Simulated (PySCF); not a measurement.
# C5H5B: core binding energies at several levels of theory, part 2 of 4

PySCF 2.14.0. Atoms count from 0. Earlier steps stand in the parts before.

## (4) Core holes by ΔSCF: PBE0, X2C

What the job is given:

```
{"job": {"kind": "xps", "xc": "PBE0"}, "charge": 0, "multiplicity": 1}
B     -2.703607     0.681006     2.515487
C     -1.646788     0.419653     1.487153
C     -0.775872     0.205552     0.641573
C      0.186259    -0.030919    -0.293016
C      1.048924    -0.242200    -1.131168
C      2.067862    -0.495398    -2.126238
H     -2.805410     1.776723     3.014061
H     -3.456569    -0.203293     2.848791
H      2.596396    -1.438863    -1.916405
H      1.614458    -0.582634    -3.126707
H      2.810521     0.317286    -2.158945
```

With the program's defaults for keys left out, this is: delta-SCF UKS PBE0, pcX-2 on the ionised atom, pcseg-1 elsewhere, spin-free X2C.

The program printed:

```text
ground state, core basis on atom 0 (B), 140 functions
  cycle   1  E = -218.00156358  |g| = 2.95e-01
  cycle   2  E = -217.97035565  |g| = 4.36e-01
  cycle   3  E = -218.01959769  |g| = 1.60e-01
  cycle   4  E = -218.02725400  |g| = 2.59e-02
  cycle   5  E = -218.02747330  |g| = 5.42e-03
  cycle   6  E = -218.02748339  |g| = 1.37e-03
  cycle   7  E = -218.02748442  |g| = 9.91e-04
  cycle   8  E = -218.02748515  |g| = 2.40e-04
  E(ground) = -218.02684744 Eh
hole in B 1s of atom 0
  cycle   1  E = -210.41404473  |g| = 1.16e+00
  cycle   2  E = -208.71213716  |g| = 1.82e+00
  cycle   3  E = -210.37950676  |g| = 7.86e-01
  cycle   4  E = -210.76750252  |g| = 3.82e-01
  cycle   5  E = -210.83055909  |g| = 1.94e-01
  cycle   6  E = -210.85154574  |g| = 6.11e-02
  cycle   7  E = -210.85350758  |g| = 4.87e-02
  cycle   8  E = -210.85528995  |g| = 1.62e-02
  cycle   9  E = -210.85598435  |g| = 1.21e-02
  cycle  10  E = -210.85674300  |g| = 1.08e-02
  cycle  11  E = -210.85725078  |g| = 8.40e-03
  cycle  12  E = -210.85730202  |g| = 3.20e-03
  cycle  13  E = -210.85730364  |g| = 1.27e-03
  cycle  14  E = -210.85731216  |g| = 3.01e-04
  E(ion) = -210.85665987 Eh   <S^2> = 1.1255   hole on atom = 1.000   binding energy = 195.111 eV
ground state, core basis on atom 1 (C), 140 functions
  cycle   1  E = -218.03833647  |g| = 5.96e-02
  cycle   2  E = -218.03812859  |g| = 3.13e-02
  cycle   3  E = -218.03776065  |g| = 4.70e-02
  cycle   4  E = -218.03841132  |g| = 4.88e-03
  cycle   5  E = -218.03841824  |g| = 4.12e-04
  E(ground) = -218.03786387 Eh
hole in C 1s of atom 1
  cycle   1  E = -206.80948375  |g| = 1.52e+00
  cycle   2  E = -205.16172408  |g| = 2.19e+00
  cycle   3  E = -207.07157624  |g| = 7.29e-01
  cycle   4  E = -207.26679788  |g| = 4.54e-01
  cycle   5  E = -207.37367944  |g| = 2.22e-01
  cycle   6  E = -207.39594005  |g| = 5.25e-02
  cycle   7  E = -207.39746375  |g| = 2.20e-02
  cycle   8  E = -207.39775035  |g| = 7.10e-03
  cycle   9  E = -207.39782187  |g| = 3.87e-03
  cycle  10  E = -207.39789196  |g| = 2.67e-03
  cycle  11  E = -207.39791567  |g| = 8.34e-04
  cycle  12  E = -207.39791798  |g| = 3.19e-04
  E(ion) = -207.39737036 Eh   <S^2> = 0.8090   hole on atom = 1.000   binding energy = 289.543 eV
ground state, core basis on atom 2 (C), 140 functions
  cycle   1  E = -218.03976349  |g| = 6.35e-02
  cycle   2  E = -218.03895493  |g| = 6.15e-02
  cycle   3  E = -218.03936850  |g| = 4.64e-02
  cycle   4  E = -218.03994367  |g| = 3.21e-03
  cycle   5  E = -218.03994686  |g| = 1.11e-03
  cycle   6  E = -218.03994811  |g| = 2.00e-04
  E(ground) = -218.03944398 Eh
hole in C 1s of atom 2
  cycle   1  E = -206.77987012  |g| = 1.52e+00
  cycle   2  E = -205.84676207  |g| = 1.93e+00
  cycle   3  E = -207.18267470  |g| = 5.99e-01
  cycle   4  E = -207.29844935  |g| = 3.42e-01
  cycle   5  E = -207.35265788  |g| = 8.30e-02
  cycle   6  E = -207.35502522  |g| = 3.80e-02
  cycle   7  E = -207.35587373  |g| = 1.60e-02
  cycle   8  E = -207.35611146  |g| = 5.54e-03
  cycle   9  E = -207.35623061  |g| = 3.89e-03
  cycle  10  E = -207.35634830  |g| = 2.23e-03
  cycle  11  E = -207.35638270  |g| = 9.35e-04
  cycle  12  E = -207.35638753  |g| = 5.60e-04
  cycle  13  E = -207.35638909  |g| = 2.30e-04
  E(ion) = -207.35589055 Eh   <S^2> = 0.8229   hole on atom = 1.000   binding energy = 290.714 eV
ground state, core basis on atom 3 (C), 140 functions
  cycle   1  E = -218.04057749  |g| = 6.09e-02
  cycle   2  E = -218.04053505  |g| = 2.42e-02
  cycle   3  E = -218.04053801  |g| = 2.40e-02
  cycle   4  E = -218.04065788  |g| = 7.78e-03
  cycle   5  E = -218.04067441  |g| = 4.37e-04
  E(ground) = -218.04017084 Eh
hole in C 1s of atom 3
  cycle   1  E = -206.79009106  |g| = 1.52e+00
  cycle   2  E = -205.88210736  |g| = 1.91e+00
  cycle   3  E = -207.15842995  |g| = 6.36e-01
  cycle   4  E = -207.28496394  |g| = 3.85e-01
  cycle   5  E = -207.35634121  |g| = 1.10e-01
  cycle   6  E = -207.36057450  |g| = 5.74e-02
  cycle   7  E = -207.36261894  |g| = 1.22e-02
  cycle   8  E = -207.36276151  |g| = 4.88e-03
  cycle   9  E = -207.36285324  |g| = 3.17e-03
  cycle  10  E = -207.36292793  |g| = 1.27e-03
  cycle  11  E = -207.36293591  |g| = 6.13e-04
  cycle  12  E = -207.36293824  |g| = 3.38e-04
  E(ion) = -207.36242748 Eh   <S^2> = 0.8011   hole on atom = 1.000   binding energy = 290.556 eV
ground state, core basis on atom 4 (C), 140 functions
  cycle   1  E = -218.03937822  |g| = 6.39e-02
  cycle   2  E = -218.03847612  |g| = 6.47e-02
  cycle   3  E = -218.03903594  |g| = 4.50e-02
  cycle   4  E = -218.03957413  |g| = 3.40e-03
  cycle   5  E = -218.03957729  |g| = 9.70e-04
  cycle   6  E = -218.03957746  |g| = 1.92e-04
  E(ground) = -218.03906124 Eh
hole in C 1s of atom 4
  cycle   1  E = -206.77735099  |g| = 1.52e+00
  cycle   2  E = -204.92286242  |g| = 2.29e+00
  cycle   3  E = -207.01987625  |g| = 7.49e-01
  cycle   4  E = -207.20043037  |g| = 5.10e-01
  cycle   5  E = -207.33708668  |g| = 2.56e-01
  cycle   6  E = -207.36767146  |g| = 5.74e-02
  cycle   7  E = -207.36951040  |g| = 2.53e-02
  cycle   8  E = -207.36990179  |g| = 9.13e-03
  cycle   9  E = -207.37001095  |g| = 4.84e-03
  cycle  10  E = -207.37015764  |g| = 2.52e-03
  cycle  11  E = -207.37019041  |g| = 1.03e-03
  cycle  12  E = -207.37019394  |g| = 5.28e-04
  cycle  13  E = -207.37019542  |g| = 2.75e-04
  E(ion) = -207.36965468 Eh   <S^2> = 0.8318   hole on atom = 1.000   binding energy = 290.329 eV
ground state, core basis on atom 5 (C), 140 functions
  cycle   1  E = -218.03423447  |g| = 5.88e-02
  cycle   2  E = -218.03414910  |g| = 2.37e-02
  cycle   3  E = -218.03395008  |g| = 3.54e-02
  cycle   4  E = -218.03428002  |g| = 6.75e-03
  cycle   5  E = -218.03429315  |g| = 5.70e-04
  cycle   6  E = -218.03429310  |g| = 2.16e-04
  E(ground) = -218.03365552 Eh
hole in C 1s of atom 5
  cycle   1  E = -206.76993321  |g| = 1.51e+00
  cycle   2  E = -206.31427647  |g| = 1.59e+00
  cycle   3  E = -207.15210124  |g| = 5.45e-01
  cycle   4  E = -207.22446645  |g| = 4.20e-01
  cycle   5  E = -207.32185169  |g| = 4.86e-02
  cycle   6  E = -207.32143191  |g| = 5.66e-02
  cycle   7  E = -207.32318148  |g| = 9.00e-03
  cycle   8  E = -207.32322483  |g| = 2.11e-03
  cycle   9  E = -207.32322958  |g| = 1.03e-03
  cycle  10  E = -207.32323146  |g| = 6.38e-04
  cycle  11  E = -207.32323199  |g| = 2.64e-04
  E(ion) = -207.32261599 Eh   <S^2> = 0.7624   hole on atom = 1.000   binding energy = 291.462 eV
```

It took 33 s on 1 thread of Intel Xeon Platinum 8488C, shared host; peak memory 0.52 GiB.

The holes in one table. −ε is the ground-state orbital energy:

```
     hole  stands for                environment          ΔSCF (eV)  −ε (eV)   ⟨S²⟩
B1s on B0          B0     boron bonded to C, 2 H  195.11 (doubtful)    185.1  1.126
C1s on C1          C1              alkyne carbon             289.54    278.6  0.809
C1s on C2          C2              alkyne carbon             290.71    279.4  0.823
C1s on C3          C3              alkyne carbon             290.56    279.2  0.801
C1s on C4          C4              alkyne carbon             290.33    279.5  0.832
C1s on C5          C5  propargylic methyl carbon             291.46    279.5  0.762
```

Doubtful: the ion did not converge, its hole moved, or its ⟨S²⟩ is well above 0.75.

## (5) X-ray photoelectron lines: PBE, X2C

The job, as its differences from that of step 4:

```diff
@@ -1,2 +1,2 @@
-{"job": {"kind": "xps", "xc": "PBE0"}, "charge": 0, "multiplicity": 1}
+{"job": {"kind": "xps", "xc": "PBE"}, "charge": 0, "multiplicity": 1}
 B     -2.703607     0.681006     2.515487
```

With the program's defaults for keys left out, this is: delta-SCF UKS PBE, pcX-2 on the ionised atom, pcseg-1 elsewhere, spin-free X2C.

The program printed:

```text
ground state, core basis on atom 0 (B), 140 functions
  cycle   1  E = -217.96100979  |g| = 4.24e-01
  cycle   2  E = -217.83640947  |g| = 7.43e-01
  cycle   3  E = -217.93424726  |g| = 4.92e-01
  cycle   4  E = -218.01505193  |g| = 4.87e-02
  cycle   5  E = -218.01551780  |g| = 3.49e-02
  cycle   6  E = -218.01571589  |g| = 2.38e-02
  cycle   7  E = -218.01587703  |g| = 3.22e-03
  cycle   8  E = -218.01587953  |g| = 9.41e-04
  cycle   9  E = -218.01587913  |g| = 2.21e-04
  E(ground) = -218.01504863 Eh
hole in B 1s of atom 0
  cycle   1  E = -210.41791940  |g| = 1.17e+00
  cycle   2  E = -207.79000690  |g| = 2.19e+00
  cycle   3  E = -209.96836372  |g| = 1.08e+00
  cycle   4  E = -210.64358623  |g| = 5.83e-01
  cycle   5  E = -210.77914784  |g| = 3.75e-01
  cycle   6  E = -210.83142853  |g| = 2.32e-01
  cycle   7  E = -210.85799774  |g| = 1.01e-01
  cycle   8  E = -210.86421948  |g| = 3.31e-02
  cycle   9  E = -210.86498281  |g| = 1.51e-02
  cycle  10  E = -210.86517950  |g| = 7.31e-03
  cycle  11  E = -210.86526138  |g| = 4.35e-03
  cycle  12  E = -210.86528423  |g| = 1.42e-03
  cycle  13  E = -210.86528617  |g| = 1.95e-04
  E(ion) = -210.86443769 Eh   <S^2> = 0.9585   hole on atom = 1.000   binding energy = 194.578 eV
ground state, core basis on atom 1 (C), 140 functions
  cycle   1  E = -218.02589180  |g| = 7.50e-02
  cycle   2  E = -218.02414272  |g| = 7.81e-02
  cycle   3  E = -218.02203090  |g| = 1.12e-01
  cycle   4  E = -218.02599050  |g| = 1.42e-02
  cycle   5  E = -218.02604468  |g| = 3.29e-03
  cycle   6  E = -218.02604578  |g| = 1.82e-03
  cycle   7  E = -218.02604860  |g| = 3.72e-04
  E(ground) = -218.02531120 Eh
hole in C 1s of atom 1
  cycle   1  E = -206.81151299  |g| = 1.53e+00
  cycle   2  E = -203.81662572  |g| = 2.66e+00
  cycle   3  E = -206.63844284  |g| = 1.12e+00
  cycle   4  E = -207.17545809  |g| = 5.78e-01
  cycle   5  E = -207.24607784  |g| = 5.42e-01
  cycle   6  E = -207.39132841  |g| = 1.25e-01
  cycle   7  E = -207.39715205  |g| = 8.95e-02
  cycle   8  E = -207.40113355  |g| = 2.80e-02
  cycle   9  E = -207.40152487  |g| = 6.46e-03
  cycle  10  E = -207.40154672  |g| = 2.44e-03
  cycle  11  E = -207.40155073  |g| = 6.07e-04
  cycle  12  E = -207.40155234  |g| = 3.35e-04
  E(ion) = -207.40082266 Eh   <S^2> = 0.7818   hole on atom = 1.000   binding energy = 289.107 eV
ground state, core basis on atom 2 (C), 140 functions
  cycle   1  E = -218.02718221  |g| = 7.85e-02
  cycle   2  E = -218.02427545  |g| = 1.07e-01
  cycle   3  E = -218.02513869  |g| = 8.84e-02
  cycle   4  E = -218.02717358  |g| = 2.84e-02
  cycle   5  E = -218.02743601  |g| = 4.47e-03
  cycle   6  E = -218.02744114  |g| = 7.01e-04
  cycle   7  E = -218.02744054  |g| = 2.78e-04
  E(ground) = -218.02676506 Eh
hole in C 1s of atom 2
  cycle   1  E = -206.78402567  |g| = 1.53e+00
  cycle   2  E = -204.67651698  |g| = 2.46e+00
  cycle   3  E = -206.97164105  |g| = 8.10e-01
  cycle   4  E = -206.84767861  |g| = 8.45e-01
  cycle   5  E = -207.19049436  |g| = 5.03e-01
  cycle   6  E = -207.35247793  |g| = 1.46e-01
  cycle   7  E = -207.35970517  |g| = 6.84e-02
  cycle   8  E = -207.36310199  |g| = 1.76e-02
  cycle   9  E = -207.36321418  |g| = 8.95e-03
  cycle  10  E = -207.36326402  |g| = 3.26e-03
  cycle  11  E = -207.36327325  |g| = 7.84e-04
  cycle  12  E = -207.36327502  |g| = 5.09e-04
  cycle  13  E = -207.36327526  |g| = 3.97e-04
  E(ion) = -207.36259893 Eh   <S^2> = 0.7779   hole on atom = 1.000   binding energy = 290.187 eV
ground state, core basis on atom 3 (C), 140 functions
  cycle   1  E = -218.02788637  |g| = 7.58e-02
  cycle   2  E = -218.02738544  |g| = 5.07e-02
  cycle   3  E = -218.02641694  |g| = 7.76e-02
  cycle   4  E = -218.02777006  |g| = 2.84e-02
  cycle   5  E = -218.02801093  |g| = 6.79e-03
  cycle   6  E = -218.02802492  |g| = 8.65e-04
  cycle   7  E = -218.02802483  |g| = 2.57e-04
  E(ground) = -218.02734846 Eh
hole in C 1s of atom 3
  cycle   1  E = -206.79086026  |g| = 1.53e+00
  cycle   2  E = -203.71096607  |g| = 2.68e+00
  cycle   3  E = -206.45694964  |g| = 1.06e+00
  cycle   4  E = -206.84305407  |g| = 8.93e-01
  cycle   5  E = -207.27641763  |g| = 3.90e-01
  cycle   6  E = -207.31947890  |g| = 2.90e-01
  cycle   7  E = -207.36488286  |g| = 6.80e-02
  cycle   8  E = -207.36709673  |g| = 2.44e-02
  cycle   9  E = -207.36734410  |g| = 6.71e-03
  cycle  10  E = -207.36737696  |g| = 2.34e-03
  cycle  11  E = -207.36738279  |g| = 7.46e-04
  cycle  12  E = -207.36738452  |g| = 5.03e-04
  cycle  13  E = -207.36738447  |g| = 2.51e-04
  E(ion) = -207.36669422 Eh   <S^2> = 0.7745   hole on atom = 1.000   binding energy = 290.091 eV
ground state, core basis on atom 4 (C), 140 functions
  cycle   1  E = -218.02666516  |g| = 7.91e-02
  cycle   2  E = -218.02288774  |g| = 1.19e-01
  cycle   3  E = -218.02455492  |g| = 8.91e-02
  cycle   4  E = -218.02666605  |g| = 3.19e-02
  cycle   5  E = -218.02695431  |g| = 3.51e-03
  cycle   6  E = -218.02695867  |g| = 8.70e-04
  cycle   7  E = -218.02695872  |g| = 2.65e-04
  E(ground) = -218.02627112 Eh
hole in C 1s of atom 4
  cycle   1  E = -206.78010096  |g| = 1.54e+00
  cycle   2  E = -203.46985062  |g| = 2.74e+00
  cycle   3  E = -206.44918654  |g| = 1.19e+00
  cycle   4  E = -207.06986984  |g| = 6.57e-01
  cycle   5  E = -207.17229650  |g| = 6.12e-01
  cycle   6  E = -207.35979994  |g| = 1.52e-01
  cycle   7  E = -207.36625428  |g| = 1.18e-01
  cycle   8  E = -207.37354937  |g| = 3.47e-02
  cycle   9  E = -207.37420534  |g| = 8.51e-03
  cycle  10  E = -207.37425117  |g| = 2.19e-03
  cycle  11  E = -207.37425721  |g| = 8.26e-04
  cycle  12  E = -207.37425889  |g| = 4.77e-04
  E(ion) = -207.37353562 Eh   <S^2> = 0.7902   hole on atom = 1.000   binding energy = 289.876 eV
ground state, core basis on atom 5 (C), 140 functions
  cycle   1  E = -218.02218308  |g| = 7.28e-02
  cycle   2  E = -218.02198975  |g| = 3.18e-02
  cycle   3  E = -218.02100074  |g| = 6.74e-02
  cycle   4  E = -218.02214517  |g| = 1.81e-02
  cycle   5  E = -218.02223176  |g| = 5.49e-03
  cycle   6  E = -218.02224078  |g| = 4.22e-04
  E(ground) = -218.02140966 Eh
hole in C 1s of atom 5
  cycle   1  E = -206.76916973  |g| = 1.52e+00
  cycle   2  E = -201.26916580  |g| = 3.23e+00
  cycle   3  E = -205.27199296  |g| = 1.56e+00
  cycle   4  E = -206.66656805  |g| = 1.01e+00
  cycle   5  E = -207.21493661  |g| = 4.68e-01
  cycle   6  E = -207.19341161  |g| = 5.05e-01
  cycle   7  E = -207.31821463  |g| = 1.05e-01
  cycle   8  E = -207.32527451  |g| = 2.75e-02
  cycle   9  E = -207.32558631  |g| = 1.38e-02
  cycle  10  E = -207.32568544  |g| = 3.83e-03
  cycle  11  E = -207.32569381  |g| = 8.00e-04
  cycle  12  E = -207.32569405  |g| = 2.99e-04
  E(ion) = -207.32488904 Eh   <S^2> = 0.7600   hole on atom = 1.000   binding energy = 291.067 eV
```

Wall time 19 s (1 thread of Intel Xeon Platinum 8488C, shared host); peak memory 0.52 GiB.

Binding energies by hole, beside the orbital energy of the ground state; the difference holds orbital relaxation and, for a density functional, its self-interaction error:

| hole | stands for | environment | ΔSCF (eV) | −ε (eV) | ⟨S²⟩ |
| --- | --- | --- | --- | --- | --- |
| B1s on B0 | B0 | boron bonded to C, 2 H | 194.58 (doubtful) | 177.4 | 0.959 |
| C1s on C1 | C1 | alkyne carbon | 289.11 | 269.3 | 0.782 |
| C1s on C2 | C2 | alkyne carbon | 290.19 | 270.1 | 0.778 |
| C1s on C3 | C3 | alkyne carbon | 290.09 | 269.9 | 0.775 |
| C1s on C4 | C4 | alkyne carbon | 289.88 | 270.1 | 0.790 |
| C1s on C5 | C5 | propargylic methyl carbon | 291.07 | 270.3 | 0.760 |

Doubtful: the ion did not converge, its hole moved, or its ⟨S²⟩ is well above 0.75.

(Continued in part 3 of 4.)
